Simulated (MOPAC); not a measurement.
# [C5HF6O2]− (SMILES O=C([CH-]C(=O)C(F)(F)F)C(F)(F)F) at AM1, part 2 of 2

MOPAC 23.2.5.

## Step 3: Doublet neutral C5HF6O2: a single-point energy at AM1

The input, calc.mop:

```
AM1 DISP 1SCF UHF THREADS=1 AUX(PRECISION=6)
AM1 energy

O 0.536088 1 -0.458491 1 1.517913 1
C 0.721885 1 -0.476907 1 0.292157 1
C -0.002410 1 0.064390 1 -0.774047 1
C -1.190692 1 0.805976 1 -0.704536 1
O -1.822928 1 1.281588 1 -1.666996 1
C -1.834317 1 1.096084 1 0.707262 1
F -2.996973 1 1.831991 1 0.631853 1
F -2.216020 1 -0.012017 1 1.419114 1
F -1.059399 1 1.830548 1 1.567726 1
C 2.018993 1 -1.254924 1 -0.188848 1
F 1.775623 1 -2.324514 1 -1.016532 1
F 2.921283 1 -0.493588 1 -0.892049 1
F 2.771846 1 -1.794681 1 0.824412 1
H 0.390463 1 -0.100682 1 -1.788108 1
```

On the command line:

```sh
mopac calc.mop
```

calc.out:

```text
MOPAC v23.2.5
AM1 CALCULATION RESULTS

 *  AM1        - The AM1 Hamiltonian to be used
 *  UHF        - UNRESTRICTED HARTREE-FOCK CALCULATION
 *  1SCF       - DO 1 SCF AND THEN STOP
 *  THREADS=1  - MULTI-THREADING NOT USED
 *  AUX        - OUTPUT AUXILIARY INFORMATION
 *  DISP       - PRINT DISPERSION AND HYDROGEN BOND ENERGIES
AM1 DISP 1SCF UHF THREADS=1 AUX(PRECISION=6)
 AM1 energy

   ATOM   CHEMICAL          X               Y               Z
  NUMBER   SYMBOL      (ANGSTROMS)     (ANGSTROMS)     (ANGSTROMS)

     1       O          0.53608800  *  -0.45849100  *   1.51791300  *
     2       C          0.72188500  *  -0.47690700  *   0.29215700  *
     3       C         -0.00241000  *   0.06439000  *  -0.77404700  *
     4       C         -1.19069200  *   0.80597600  *  -0.70453600  *
     5       O         -1.82292800  *   1.28158800  *  -1.66699600  *
     6       C         -1.83431700  *   1.09608400  *   0.70726200  *
     7       F         -2.99697300  *   1.83199100  *   0.63185300  *
     8       F         -2.21602000  *  -0.01201700  *   1.41911400  *
     9       F         -1.05939900  *   1.83054800  *   1.56772600  *
    10       C          2.01899300  *  -1.25492400  *  -0.18884800  *
    11       F          1.77562300  *  -2.32451400  *  -1.01653200  *
    12       F          2.92128300  *  -0.49358800  *  -0.89204900  *
    13       F          2.77184600  *  -1.79468100  *   0.82441200  *
    14       H          0.39046300  *  -0.10068200  *  -1.78810800  *

          CARTESIAN COORDINATES

    NO.       ATOM           X           Y           Z

     1         O          0.5361     -0.4585      1.5179
     2         C          0.7219     -0.4769      0.2922
     3         C         -0.0024      0.0644     -0.7740
     4         C         -1.1907      0.8060     -0.7045
     5         O         -1.8229      1.2816     -1.6670
     6         C         -1.8343      1.0961      0.7073
     7         F         -2.9970      1.8320      0.6319
     8         F         -2.2160     -0.0120      1.4191
     9         F         -1.0594      1.8305      1.5677
    10         C          2.0190     -1.2549     -0.1888
    11         F          1.7756     -2.3245     -1.0165
    12         F          2.9213     -0.4936     -0.8920
    13         F          2.7718     -1.7947      0.8244
    14         H          0.3905     -0.1007     -1.7881

           Empirical Formula: C5 H O2 F6  =    14 atoms

      MOLECULAR POINT GROUP   :   Cs

          UHF CALCULATION, NO. OF ALPHA ELECTRONS =   38
                           NO. OF BETA  ELECTRONS =   37

 -------------------------------------------------------------------------------
 AM1 DISP 1SCF UHF THREADS=1 AUX(PRECISION=6)
 AM1 energy

     1SCF WAS SPECIFIED, SO BFGS WAS NOT USED
     SCF FIELD WAS ACHIEVED

                              AM1 CALCULATION

          FINAL HEAT OF FORMATION =       -332.13455 KCAL/MOL =   -1389.65095 KJ/MOL

          TOTAL ENERGY            =     -96974.51093 KCAL/MOL = ELECTRONIC ENERGY + CORE-CORE REPULSION
          ENERGY OF ATOMS         =      96642.37638 KCAL/MOL
                              SUM =       -332.13455 KCAL/MOL
          DISPERSION ENERGY       =          0.00000 KCAL/MOL
                              SUM =       -332.13455 KCAL/MOL = FINAL HEAT OF FORMATION

          TOTAL ENERGY            =      -4205.21280 EV
          ELECTRONIC ENERGY       =     -16003.86748 EV
          CORE-CORE REPULSION     =      11798.65468 EV
          COSMO AREA              =        178.28 SQUARE ANGSTROMS
          COSMO VOLUME            =        178.92 CUBIC ANGSTROMS

          IONIZATION POTENTIAL    =         12.219936 EV
          ALPHA SOMO LUMO (EV)    =        -12.387 -1.679
          BETA  SOMO LUMO (EV)    =        -12.220 -3.540
          NO. OF ALPHA ELECTRONS  =         38
          NO. OF BETA  ELECTRONS  =         37
          MOLECULAR WEIGHT        =        207.0521         POINT GROUP:  Cs

          MOLECULAR DIMENSIONS (Angstroms)

            Atom       Atom       Distance
            F    13    F     7     6.81682
            H    14    F     9     3.52554
            F     8    F    12     2.85328

          SCF CALCULATIONS        =          1

          WALL-CLOCK TIME         =      0.027 SECONDS
          COMPUTATION TIME        =      0.026 SECONDS

   ATOM   CHEMICAL          X               Y               Z
  NUMBER   SYMBOL      (ANGSTROMS)     (ANGSTROMS)     (ANGSTROMS)

     1       O          0.53608800  *  -0.45849100  *   1.51791300  *
     2       C          0.72188500  *  -0.47690700  *   0.29215700  *
     3       C         -0.00241000  *   0.06439000  *  -0.77404700  *
     4       C         -1.19069200  *   0.80597600  *  -0.70453600  *
     5       O         -1.82292800  *   1.28158800  *  -1.66699600  *
     6       C         -1.83431700  *   1.09608400  *   0.70726200  *
     7       F         -2.99697300  *   1.83199100  *   0.63185300  *
     8       F         -2.21602000  *  -0.01201700  *   1.41911400  *
     9       F         -1.05939900  *   1.83054800  *   1.56772600  *
    10       C          2.01899300  *  -1.25492400  *  -0.18884800  *
    11       F          1.77562300  *  -2.32451400  *  -1.01653200  *
    12       F          2.92128300  *  -0.49358800  *  -0.89204900  *
    13       F          2.77184600  *  -1.79468100  *   0.82441200  *
    14       H          0.39046300  *  -0.10068200  *  -1.78810800  *

                             CARTESIAN COORDINATES

   1    O        0.536088000    -0.458491000     1.517913000
   2    C        0.721885000    -0.476907000     0.292157000
   3    C       -0.002410000     0.064390000    -0.774047000
   4    C       -1.190692000     0.805976000    -0.704536000
   5    O       -1.822928000     1.281588000    -1.666996000
   6    C       -1.834317000     1.096084000     0.707262000
   7    F       -2.996973000     1.831991000     0.631853000
   8    F       -2.216020000    -0.012017000     1.419114000
   9    F       -1.059399000     1.830548000     1.567726000
  10    C        2.018993000    -1.254924000    -0.188848000
  11    F        1.775623000    -2.324514000    -1.016532000
  12    F        2.921283000    -0.493588000    -0.892049000
  13    F        2.771846000    -1.794681000     0.824412000
  14    H        0.390463000    -0.100682000    -1.788108000

           Empirical Formula: C5 H O2 F6  =    14 atoms

      MOLECULAR POINT GROUP   :   Cs

          ALPHA EIGENVALUES
 -52.65217 -52.48285 -49.30721 -49.23957 -49.20038 -48.94613 -41.90541 -40.94047
 -35.16906 -30.04408 -27.79224 -24.77979 -22.53121 -20.95571 -20.46885 -20.21724
 -20.03875 -19.81190 -19.40710 -18.17579 -17.56033 -17.07991 -16.59867 -16.02367
 -15.98065 -15.87016 -15.80141 -15.67945 -15.37505 -15.36246 -15.19940 -15.05863
 -15.03130 -14.91565 -14.83810 -12.86677 -12.68075 -12.38729  -1.67900  -0.55833
  -0.12684   0.22370   1.43398   1.82143   2.21074   2.51251   2.58579   2.66983
   2.75861   2.80600   2.91523   4.15832   4.18799

           BETA EIGENVALUES
 -52.65636 -52.48793 -49.31337 -49.24675 -49.20244 -48.94829 -41.34699 -40.32736
 -34.11231 -29.94238 -27.61606 -24.70019 -22.34176 -20.87134 -20.37808 -20.19345
 -20.03381 -19.79351 -19.24934 -17.98563 -16.89900 -16.55089 -16.06336 -15.96902
 -15.78931 -15.77856 -15.61901 -15.37607 -15.31251 -15.27267 -15.19302 -15.05907
 -15.02204 -14.91628 -14.83993 -12.66446 -12.21994  -3.53973  -0.99725  -0.13124
   0.12368   0.48937   1.78357   1.96563   2.36886   2.53565   2.57617   2.73541
   2.78619   2.79531   2.95047   4.26847   4.32165

              NET ATOMIC CHARGES AND DIPOLE CONTRIBUTIONS

  ATOM NO.   TYPE          CHARGE      No. of ELECS.   s-Pop       p-Pop
    1          O          -0.133580        6.1336     1.91582     4.21776
    2          C           0.190260        3.8097     1.22243     2.58731
    3          C          -0.137352        4.1374     1.24877     2.88858
    4          C           0.187530        3.8125     1.22664     2.58583
    5          O          -0.150300        6.1503     1.91679     4.23351
    6          C           0.374532        3.6255     1.21516     2.41031
    7          F          -0.145889        7.1459     1.92741     5.21848
    8          F          -0.146255        7.1463     1.92551     5.22075
    9          F          -0.146243        7.1462     1.92551     5.22073
   10          C           0.365425        3.6346     1.22220     2.41237
   11          F          -0.156107        7.1561     1.92612     5.22999
   12          F          -0.156334        7.1563     1.92611     5.23023
   13          F          -0.137907        7.1379     1.92599     5.21191
   14          H           0.192218        0.8078     0.80778
 DIPOLE           X         Y         Z       TOTAL
 POINT-CHG.     0.205     0.034    -1.992     2.003
 HYBRID         0.236    -0.146    -0.036     0.280
 SUM            0.441    -0.112    -2.028     2.078

          ATOMIC ORBITAL ELECTRON POPULATIONS

     Atom    s        px        py        pz
    1  O   1.91582   1.68001   1.41761   1.12014
    2  C   1.22243   0.86022   0.83030   0.89679
    3  C   1.24877   0.93905   0.92340   1.02614
    4  C   1.22664   0.86435   0.82970   0.89178
    5  O   1.91679   1.49638   1.30589   1.43123
    6  C   1.21516   0.78527   0.76147   0.86357
    7  F   1.92741   1.48455   1.77056   1.96337
    8  F   1.92551   1.90141   1.54750   1.77183
    9  F   1.92551   1.76785   1.76474   1.68814
   10  C   1.22220   0.85785   0.78892   0.76561
   11  F   1.92612   1.94965   1.55895   1.72139
   12  F   1.92611   1.66630   1.77726   1.78667
   13  F   1.92599   1.74527   1.84897   1.61767
   14  H   0.80778

                    (SZ)    =    0.500000
                    (S**2)  =    0.839142

          ATOMIC ORBITAL SPIN POPULATIONS

    Atom   Total    s     px     py     pz
         Atomic
    1  O  0.3125  0.003  0.085  0.214  0.010
    2  C -0.2427 -0.020 -0.065 -0.135 -0.022
    3  C  0.9042  0.051  0.247  0.557  0.049
    4  C -0.2491 -0.020 -0.075 -0.141 -0.013
    5  O  0.3195  0.003  0.087  0.219  0.011
    6  C  0.0049  0.000  0.001  0.001  0.002
    7  F -0.0004  0.000 -0.000 -0.000  0.000
    8  F -0.0015  0.000  0.000 -0.001 -0.001
    9  F -0.0015  0.000 -0.000 -0.000 -0.001
   10  C  0.0041  0.000  0.002  0.001  0.001
   11  F -0.0013  0.000  0.000 -0.001 -0.001
   12  F -0.0013  0.000 -0.000 -0.000 -0.001
   13  F -0.0004  0.000 -0.000 -0.000 -0.000
   14  H -0.0470 -0.047

 *                    *
 * JOB ENDED NORMALLY *
 *                    *

 TOTAL JOB TIME:             0.04 SECONDS

 == MOPAC DONE ==
```

It took 0.06 s on 1 thread of AMD EPYC 7R43 (Zen 3), shared host.

## Step 4: What came out

The summary covers parts 1 to 2.

At AM1:

| quantity | value |
| --- | --- |
| run 2, AM1: heat of formation | -429.6 kcal/mol |
| run 2, AM1: lowest harmonic wavenumber | 24 cm⁻¹ |
| run 2, AM1: highest harmonic wavenumber | 3190 cm⁻¹ |
| run 2, AM1: zero-point energy | 181.3 kJ/mol |
| doublet neutral C5HF6O2: total energy | -154.53872 Eh |
| doublet neutral C5HF6O2: dipole moment | 2.08 D |
| doublet neutral C5HF6O2: HOMO energy (over α and β) | -12.22 eV |
| doublet neutral C5HF6O2: LUMO energy (over α and β) | -3.54 eV |
| doublet neutral C5HF6O2: heat of formation | -332.1 kcal/mol |
| doublet neutral C5HF6O2: ⟨S²⟩ | 0.839 |
| vertical detachment energy (to the doublet neutral) | 4.225 eV |

Removing an electron at fixed nuclei costs 4.22 eV (408 kJ/mol). All 36 modes (run 2, AM1) are real, though the softest (24 cm⁻¹) is within numerical noise.
